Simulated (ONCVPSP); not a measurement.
# Tellurium: generating and testing an ONCV potential

Task: generate the file, and judge it by its errors in other configurations, its logarithmic derivatives, its ghosts and its cutoff.

Method: ONCVPSP 4.0.1.1 (patched build), PBE, scalar-relativistic.

**1. The atom and the settings**

The settings as typed:

| Quantity | Value |
| --- | --- |
| element | tellurium (Te, Z = 52) |
| type | optimised norm-conserving Vanderbilt (ONCV) |
| frozen core | [Ar] 3d10 4s2 |
| valence charge | 22 |
| reference configuration | 4p6 4d10 5s2 5p4 |
| partial waves | 5s: rc 1.40 bohr, ncon 3, nbas 6, qcut 3.9 1/bohr, 2 projectors, debl 1.2 Ha; 4p+5p: rc 1.10 bohr, ncon 4, nbas 8, qcut 13.8 1/bohr, 2 projectors; 4d: rc 1.35 bohr, ncon 4, nbas 8, qcut 10.7 1/bohr, 2 projectors, debl 1.5 Ha |
| local potential | polynomial inside 0.85 bohr (lpopt 2, dvloc0 2 Ha) |
| core correction | Teter function, fcfact 3.5, rcfact 1.8 |

The nodes and maxima of the atom's own shells, from an earlier all-electron run, set the scale for the radii.

All-electron outer shells of the reference configuration (PBE, scalar-relativistic, ld1.x):

| shell | level (eV) | outermost node (bohr) | outermost maximum (bohr) |
| --- | --- | --- | --- |
| 3d | -560.05 | – | 0.24 |
| 4s | -164.39 | 0.38 | 0.70 |
| 4p | -114.41 | 0.38 | 0.74 |
| 4d | -41.65 | 0.36 | 0.81 |
| 5s | -15.11 | 0.91 | 1.80 |
| 5p | -5.95 | 1.00 | 2.17 |

**2. Generation**

File Te.dat:

```
# ATOM AND REFERENCE CONFIGURATION
# atsym  z   nc   nv     iexc    psfile
  Te 52.00    7    4        4      upf
#
#   n    l    f
    1    0    2.00
    2    0    2.00
    2    1    6.00
    3    0    2.00
    3    1    6.00
    3    2   10.00
    4    0    2.00
    4    1    6.00
    4    2   10.00
    5    0    2.00
    5    1    4.00
#
# PSEUDOPOTENTIAL AND OPTIMIZATION
# lmax
    2
#
#   l,   rc,      ep,       ncon, nbas, qcut
    0    1.40    0.00    3    6    3.90
    1    1.10    0.00    4    8   13.80
    2    1.35    0.00    4    8   10.70
#
# LOCAL POTENTIAL
# lloc, lpopt,  rc(5),   dvloc0
    4    2    0.85    2.00
#
# VANDERBILT-KLEINMAN-BYLANDER PROJECTORs
# l, nproj, debl
    0    2    1.20
    1    2    2.00
    2    2    1.50
#
# MODEL CORE CHARGE
# icmod, fcfact, rcfact
    3    3.50    1.80
#
# LOG DERIVATIVE ANALYSIS
# epsh1, epsh2, depsh
   -6.00    5.00    0.04
#
# OUTPUT GRID
# rlmax, drl
    6.00    0.01
#
# TEST CONFIGURATIONS
# ncnf
    4
# nvcnf
#   n    l    f
    4
    4    1    6.00
    4    2   10.00
    5    0    2.00
    5    1    3.00
#
    4
    4    1    6.00
    4    2   10.00
    5    0    2.00
    5    1    2.00
#
    4
    4    1    6.00
    4    2   10.00
    5    0    2.00
    5    1    1.00
#
    4
    4    1    6.00
    4    2    9.00
    5    0    2.00
    5    1    4.00
#
```

Started as:

```sh
$ oncvpsp.x < Te.dat > Te.out
```

The output, Te.out (without the consistency checks and plot data):

```text
ONCVPSP  (Optimized Norm-Conservinng Vanderbilt PSeudopotential)
scalar-relativistic version 4.0.1.1, modified

#   n    l    f        energy (Ha)
    1    0    2.00    -1.1623554E+03
    2    0    2.00    -1.7824669E+02
    2    1    6.00    -1.6000618E+02
    3    0    2.00    -3.5471808E+01
    3    1    6.00    -2.9543182E+01
    3    2   10.00    -2.0581524E+01
    4    0    2.00    -6.0411404E+00
    4    1    6.00    -4.2044566E+00
    4    2   10.00    -1.5307180E+00
    5    0    2.00    -5.5523108E-01
    5    1    4.00    -2.1877984E-01

Reference configufation results
  iterations    25
  all-electron total energy (Ha)   -6.79448158D+03

Begin loop to  construct optimized pseudo wave functions
and semi-local pseudopoentials for all angular momenta

   Wellstate for l =  0  n =  6
     eigenvalue =   0.6448
     asymptotic potential =   1.1448
     half-point radius =  3.7807

Calculating optimized projector #   1

 for l=   0

    Fraction of norm inside rc  0.146154
    Optimizing pswf for qcut=   3.90 a_B^-1,  ecut=   7.62 Ha
    Residual kinetic energy error=  1.85D-02 Ha

    Energy error per electron        Cutoff
         Ha          eV             Ha
         0.01000     0.27211       21.91
         0.00100     0.02721       53.49
         0.00010     0.00272       72.00

Calculating optimized projector #   2

 for l=   0

    Fraction of norm inside rc  0.079529
    Optimizing pswf for qcut=   3.90 a_B^-1,  ecut=   7.62 Ha
    Residual kinetic energy error=  3.72D-03 Ha

    Energy error per electron        Cutoff
         Ha          eV             Ha
         0.01000     0.27211        6.00
         0.00100     0.02721       47.00
         0.00010     0.00272       85.34
         0.00001     0.00027      116.46

Calculating optimized projector #   1

 for l=   1

    Fraction of norm inside rc  0.845289
    Optimizing pswf for qcut=  13.78 a_B^-1,  ecut=  94.99 Ha
    Residual kinetic energy error=  1.86D-07 Ha

    Energy error per electron        Cutoff
         Ha          eV             Ha
         0.01000     0.27211       48.15
         0.00100     0.02721       63.00
         0.00010     0.00272       73.80
         0.00001     0.00027       82.36

Calculating optimized projector #   2

 for l=   1

    Fraction of norm inside rc  0.036754
    Optimizing pswf for qcut=  13.78 a_B^-1,  ecut=  94.99 Ha
    Residual kinetic energy error=  7.95D-08 Ha

    Energy error per electron        Cutoff
         Ha          eV             Ha
         0.01000     0.27211       20.14
         0.00100     0.02721       52.96
         0.00010     0.00272       67.63
         0.00001     0.00027       78.67

WARNING wellstate: negative energy specified for n= 5 l=  2
WARNING scattering state with energy  0.25000000
WARNING will be used for the first projector

   Wellstate for l =  2  n =  5
     eigenvalue =   0.2500
     asymptotic potential =   0.7500
     half-point radius =  5.3357

Calculating optimized projector #   1

 for l=   2

    Fraction of norm inside rc  0.848143
    Optimizing pswf for qcut=  10.69 a_B^-1,  ecut=  57.14 Ha
    Residual kinetic energy error=  7.35D-06 Ha

    Energy error per electron        Cutoff
         Ha          eV             Ha
         0.01000     0.27211       36.99
         0.00100     0.02721       44.89
         0.00010     0.00272       50.84
         0.00001     0.00027       57.12

Calculating optimized projector #   2

 for l=   2

    Fraction of norm inside rc  0.032419
    Optimizing pswf for qcut=  10.69 a_B^-1,  ecut=  57.14 Ha
    Residual kinetic energy error=  1.37D-06 Ha

    Energy error per electron        Cutoff
         Ha          eV             Ha
         0.01000     0.27211       27.51
         0.00100     0.02721       37.72
         0.00010     0.00272       46.16
         0.00001     0.00027       52.26

Construct Vanderbilt / Kleinmman-Bylander projectors

B matrix Hermiticity error, ll=   0
   1   2    8.7106E-05

  Orthonormal projector coefficients  2.2142E+02  7.7258E+00

B matrix Hermiticity error, ll=   1
   1   2    6.7881E-04

  Orthonormal projector coefficients  9.6545E+00  9.8411E-01

B matrix Hermiticity error, ll=   2
   1   2    1.9391E-04

  Orthonormal projector coefficients -1.6003E+00 -1.2365E+00

Model core correction analysis
  based on d2Exc/dn_idn_j

d2excae - all-electron derivatives

   -3.187116D-02   -2.640960D-02   -3.424943D-03   -1.752633D-03
   -2.640968D-02   -2.490456D-02   -6.359856D-03   -3.047846D-03
   -3.424830D-03   -6.359593D-03   -2.459496D-02   -1.975620D-02
   -1.752616D-03   -3.047756D-03   -1.975592D-02   -2.089406D-02

d2excps - pseudofunction derivatives with no core correction

   -3.830605D-02   -3.118610D-02   -3.487775D-03   -2.236805D-03
   -3.118629D-02   -2.855728D-02   -6.918962D-03   -3.346246D-03
   -3.487663D-03   -6.918699D-03   -2.459764D-02   -1.969361D-02
   -2.236815D-03   -3.346158D-03   -1.969336D-02   -2.095524D-02

rms 2nd derivative error    2.520823E-03

rmatch, rhocmatch    0.5300   45.4545

Teter function model core charge with specified parameters

d2excps - pseudofunction derivatives with core correction

   -2.786548D-02   -2.423041D-02   -3.206188D-03   -1.550802D-03
   -2.423041D-02   -2.367185D-02   -6.689052D-03   -2.926792D-03
   -3.206073D-03   -6.688786D-03   -2.453461D-02   -1.965603D-02
   -1.550775D-03   -2.926697D-03   -1.965578D-02   -2.088946D-02

rms 2nd derivative error    1.311251E-03

Pseudoatom total energy -214.894081

Diagnostic tests using Vanderbilt-Kleinman-Bylander pseudopotentials
  1 or more projectors used as specified by nproj input data

   l    rcore       rmatch      e in        delta e   norm test  slope test

   0   1.4052459   1.4479122  -0.5552311  -0.0000753   0.9999448   1.0002456
run_diag: lschvkbbe ERROR   2   1   0  60  6.44768917E-01  6.33759177E-01
   0   1.4052459   1.4479122   0.6447689  -0.0110097   0.0127425   0.0237043

   1   1.1061986   1.1397852  -4.2044566  -0.0000116   1.0002754   1.0003088
   1   1.1061986   1.1397852  -0.2187798   0.0000250   1.0001683   1.0001343

   2   1.3557027   1.3968647  -1.5307180  -0.0000871   1.0002058   1.0001957
   2   1.3557027   1.3968647   0.2500000  -0.0001617   1.0004817   1.0004817

 Testing for bound ghosts
   n   l    E NL Schr. Eq   E Basis Diag.   E Cutoff

       0                       -4.860305     93.54  WARNING - GHOST(-)
   1   0       -0.555306       -0.531996     93.54

   2   1       -4.204468       -4.204449    248.12
   3   1       -0.218755        0.047405    248.12

   3   2       -1.530805       -1.530710    188.01

 Testing for highly-localized positive-energy ghosts
       l    <radius>/rc     E Basis Diag.   E Cutoff

       0        0.324128       17.665287     93.54  WARNING - GHOST(+)

       0        0.363104      251.102090     93.54  WARNING - GHOST(+)

Test configuration 0

   n   l     f        eae           eps        diff
   1   0  2.0000-1162.35542702
   2   0  2.0000 -178.24669001
   2   1  6.0000 -160.00617970
   3   0  2.0000  -35.47180848
   3   1  6.0000  -29.54318162
   3   2 10.0000  -20.58152409
   4   0  2.0000   -6.04114043
   4   1  6.0000   -4.20445660   -4.20446816   -1.16D-05
   4   2 10.0000   -1.53071796   -1.53080509   -8.71D-05
   5   0  2.0000   -0.55523108   -0.55530634   -7.53D-05
   5   1  4.0000   -0.21877984   -0.21875487    2.50D-05

    Total energies and differences
      AE_ref= -6.79448158D+03  AE_tst= -6.79448158D+03  dif=  0.00D+00
      PS_ref= -2.14894081D+02  PS_tst= -2.14894081D+02  dif= -8.81D-13
      PSP excitation error=  8.81D-13

Test configuration 1

   n   l     f        eae           eps        diff
   1   0  2.0000-1162.69189848
   2   0  2.0000 -178.58157394
   2   1  6.0000 -160.34125294
   3   0  2.0000  -35.80595409
   3   1  6.0000  -29.87734254
   3   2 10.0000  -20.91568308
   4   0  2.0000   -6.37386034
   4   1  6.0000   -4.53702394   -4.53775942   -7.35D-04
   4   2 10.0000   -1.86233163   -1.86283682   -5.05D-04
   5   0  2.0000   -0.86152193   -0.86151253    9.41D-06
   5   1  3.0000   -0.50283714   -0.50282838    8.75D-06

    Total energies and differences
      AE_ref= -6.79448158D+03  AE_tst= -6.79412405D+03  dif=  3.58D-01
      PS_ref= -2.14894081D+02  PS_tst= -2.14536477D+02  dif=  3.58D-01
      PSP excitation error= -7.32D-05

Test configuration 2

   n   l     f        eae           eps        diff
   1   0  2.0000-1163.08063762
   2   0  2.0000 -178.96723614
   2   1  6.0000 -160.72726474
   3   0  2.0000  -36.19016583
   3   1  6.0000  -30.26158127
   3   2 10.0000  -21.29992836
   4   0  2.0000   -6.75512185
   4   1  6.0000   -4.91791573   -4.91969495   -1.78D-03
   4   2 10.0000   -2.24124864   -2.24236118   -1.11D-03
   5   0  2.0000   -1.20225398   -1.20210888    1.45D-04
   5   1  2.0000   -0.81967105   -0.81971496   -4.39D-05

    Total energies and differences
      AE_ref= -6.79448158D+03  AE_tst= -6.79346532D+03  dif=  1.02D+00
      PS_ref= -2.14894081D+02  PS_tst= -2.13877557D+02  dif=  1.02D+00
      PSP excitation error= -2.60D-04

Test configuration 3

   n   l     f        eae           eps        diff
   1   0  2.0000-1163.51337061
   2   0  2.0000 -179.39520717
   2   1  6.0000 -161.15576470
   3   0  2.0000  -36.61586663
   3   1  6.0000  -30.68732196
   3   2 10.0000  -21.72568818
   4   0  2.0000   -7.17609758
   4   1  6.0000   -5.33824560   -5.34138567   -3.14D-03
   4   2 10.0000   -2.65840698   -2.66031918   -1.91D-03
   5   0  2.0000   -1.56894548   -1.56857823    3.67D-04
   5   1  1.0000   -1.16154976   -1.16167489   -1.25D-04

    Total energies and differences
      AE_ref= -6.79448158D+03  AE_tst= -6.79247682D+03  dif=  2.00D+00
      PS_ref= -2.14894081D+02  PS_tst= -2.12888718D+02  dif=  2.01D+00
      PSP excitation error= -6.04D-04

Test configuration 4

   n   l     f        eae           eps        diff
   1   0  2.0000-1163.02652479
   2   0  2.0000 -178.93553266
   2   1  6.0000 -160.69427585
   3   0  2.0000  -36.14303551
   3   1  6.0000  -30.21447507
   3   2 10.0000  -21.25617804
   4   0  2.0000   -6.65760785
   4   1  6.0000   -4.80850360   -4.81353739   -5.03D-03
   4   2  9.0000   -2.10328127   -2.10632230   -3.04D-03
   5   0  2.0000   -0.94242609   -0.93929814    3.13D-03
   5   1  4.0000   -0.55669288   -0.55717382   -4.81D-04

    Total energies and differences
      AE_ref= -6.79448158D+03  AE_tst= -6.79267154D+03  dif=  1.81D+00
      PS_ref= -2.14894081D+02  PS_tst= -2.13082000D+02  dif=  1.81D+00
      PSP excitation error= -2.05D-03
```

It took 3.1 s on 1 thread of Intel Xeon 6975P-C, shared host.

The projector energies used in the d channel were -1.531, 0.250 Ha; the program set a typed value aside.

Partial waves on a coarse radial grid (AE all-electron, PS pseudo):

| r (bohr) | 5s AE | 5s PS |
| --- | --- | --- |
| 0.070 | -0.1682 | 0.0185 |
| 0.140 | 0.0118 | 0.0352 |
| 0.210 | 0.2402 | 0.0496 |
| 0.280 | 0.2256 | 0.0630 |
| 0.350 | 0.0537 | 0.0783 |
| 0.420 | -0.1492 | 0.0987 |
| 0.490 | -0.3053 | 0.1260 |
| 0.560 | -0.3874 | 0.1600 |
| 0.630 | -0.3955 | 0.1981 |
| 0.700 | -0.3443 | 0.2366 |
| 0.770 | -0.2518 | 0.2721 |
| 0.840 | -0.1347 | 0.3032 |
| 0.910 | -0.0069 | 0.3314 |
| 0.980 | 0.1216 | 0.3606 |
| 1.050 | 0.2440 | 0.3951 |
| 1.120 | 0.3559 | 0.4386 |
| 1.190 | 0.4550 | 0.4916 |
| 1.260 | 0.5403 | 0.5516 |
| 1.330 | 0.6117 | 0.6133 |
| 1.400 | 0.6698 | 0.6698 |
| 1.470 | 0.7154 | 0.7155 |
| 1.540 | 0.7498 | 0.7498 |
| 1.610 | 0.7741 | 0.7741 |
| 1.680 | 0.7894 | 0.7895 |
| 1.750 | 0.7970 | 0.7970 |
| 1.820 | 0.7978 | 0.7978 |

Densities times 4π (e/bohr³); a dash where the program caps the true core:

| r (bohr) | pseudo valence | true core | model core |
| --- | --- | --- | --- |
| 0.070 | 0.6091 | – | 156.4 |
| 0.210 | 6.332 | – | 136.4 |
| 0.350 | 22.12 | – | 103.4 |
| 0.490 | 40.51 | 72.62 | 67.53 |
| 0.630 | 46.5 | 17.56 | 37.51 |
| 0.770 | 37.71 | 6.951 | 17.32 |
| 0.910 | 24.12 | 3.042 | 6.395 |
| 1.050 | 13.63 | 1.262 | 1.76 |
| 1.190 | 7.565 | 0.4946 | 0.3084 |
| 1.330 | 4.426 | 0.1859 | 0.01947 |
| 1.470 | 2.82 | 0.06817 | 0.0008094 |
| 1.610 | 1.951 | 0.02457 | 0.00327 |
| 1.750 | 1.442 | 0.008768 | 0.001028 |

**3. The configuration tests of the same run**

The tests as a table, with energies relative to 4p6 4d10 5s2 5p4.

```csv
valence configuration,charge,ΔE all-electron (eV),error AE − PS (meV)
4p6 4d10 5s2 5p3,+1,9.729,-2.0
4p6 4d10 5s2 5p2,+2,27.654,-7.1
4p6 4d10 5s2 5p1,+3,54.552,-16
4p6 4d9 5s2 5p4,+1,49.253,-56
```

**4. Does it scatter like the atom?**

Taken from the files of the generation run. The phase is arctan(r·R′/R) of the radial function R, unwrapped, with energies in Ha. A pole is an energy at which the radial function vanishes at the test radius. The pseudo phase is shifted by a multiple of π to meet the all-electron one at the reference energy. Levels narrower than the energy grid can be missing from the poles. The last column is the largest difference on the grid between −0.5 and +0.5 Ha.

| channel | radius (bohr) | reference (Ha) | poles AE | poles PS | window around the reference with phases within 0.05 rad (Ha) | largest difference near zero (rad) |
| --- | --- | --- | --- | --- | --- | --- |
| s | 1.42 | -0.56 | -5.75 | -4.68 | above -4.0 | 0.000 |
| p | 1.12 | -0.22 | -2.07 | -2.07 | the whole range | 0.000 |
| d | 1.37 | -1.53 | -0.47 | -0.47 | the whole range | 0.000 |

Phases (rad) along the scan:

| E (Ha) | s AE | s PS | d AE | d PS |
| --- | --- | --- | --- | --- |
| -5.96 | 1.690 | 4.299 | 1.249 | 1.249 |
| -5.40 | 1.470 | 4.024 | 1.215 | 1.215 |
| -4.84 | 1.385 | 1.751 | 1.169 | 1.169 |
| -4.28 | 1.327 | 1.403 | 1.099 | 1.099 |
| -3.72 | 1.273 | 1.302 | 0.982 | 0.982 |
| -3.16 | 1.215 | 1.227 | 0.746 | 0.746 |
| -2.60 | 1.142 | 1.148 | 0.156 | 0.156 |
| -2.04 | 1.042 | 1.044 | -0.786 | -0.786 |
| -1.48 | 0.891 | 0.892 | -1.267 | -1.267 |
| -0.92 | 0.643 | 0.643 | -1.473 | -1.473 |
| -0.36 | 0.229 | 0.228 | -1.589 | -1.589 |
| 0.20 | -0.316 | -0.316 | -1.673 | -1.673 |
| 0.76 | -0.757 | -0.757 | -1.747 | -1.747 |
| 1.32 | -1.024 | -1.024 | -1.823 | -1.823 |
| 1.88 | -1.183 | -1.182 | -1.914 | -1.914 |
| 2.44 | -1.285 | -1.284 | -2.040 | -2.041 |
| 3.00 | -1.356 | -1.354 | -2.242 | -2.243 |
| 3.56 | -1.408 | -1.405 | -2.604 | -2.605 |
| 4.12 | -1.448 | -1.444 | -3.197 | -3.200 |
| 4.68 | -1.481 | -1.475 | -3.770 | -3.772 |

**5. Convergence and ghost test**

Read off the output, the cutoffs (Ha) at which the residual kinetic energy of the hardest occupied pseudo-wave falls to 1 and 0.1 mHa per electron: 63 Ha and 74 Ha.

The program's own ghost test: GHOST(-) flagged for s at -132.3 eV; GHOST(+) flagged for s at 480.7 eV, s at 6832.8 eV.

Cutoff (Ha) at which the first wave of each channel reaches a given error (Ha per electron):

| error | s | p | d |
| --- | --- | --- | --- |
| 1.0e-02 | 21.9 | 48.2 | 37.0 |
| 3.2e-03 | 46.0 | 56.1 | 41.1 |
| 1.0e-03 | 53.5 | 63.0 | 44.9 |
| 3.2e-04 | 58.8 | 68.6 | 48.1 |
| 1.0e-04 | 72.0 | 73.8 | 50.8 |
| 3.2e-05 | 98.2 | 78.4 | 53.4 |

**6. What came out**

| quantity | value |
| --- | --- |
| cutoffs for 1 and 0.1 mHa per electron, occupied waves | 63 Ha and 74 Ha |
| bound ghosts | s at -132.26 eV |
| GHOST(+) flags | s at 481 eV (1 near or above the test basis's cutoff) |
| largest test error (AE − PS) | -56 meV, for 4p6 4d9 5s2 5p4 |
| largest phase difference near zero energy, channels read | 0.000 rad |
| rms error of d²Exc/dn², without and with the model core | 2.52 and 1.31 mHa |
| projector energies reset by the program | d: -1.531, 0.250 Ha |

In words: It has a bound ghost (s), a state that the atom doesn't have, and that rules the file out. By total energies transferability is fair: the largest error is 56 meV on 49.3 eV, for 4p6 4d9 5s2 5p4. That test lies far up in energy; among those under 40 eV, nearer to bonding, the largest error is 7.1 meV. It counts as hard, with 63 Ha needed at the looser tolerance. At the looser tolerance the 4p wave is the slowest; 5s needs 53 Ha. Near zero energy the phases of the channels with partial waves agree within 0.001 rad. The program also flags highly localised states, GHOST(+) (s).
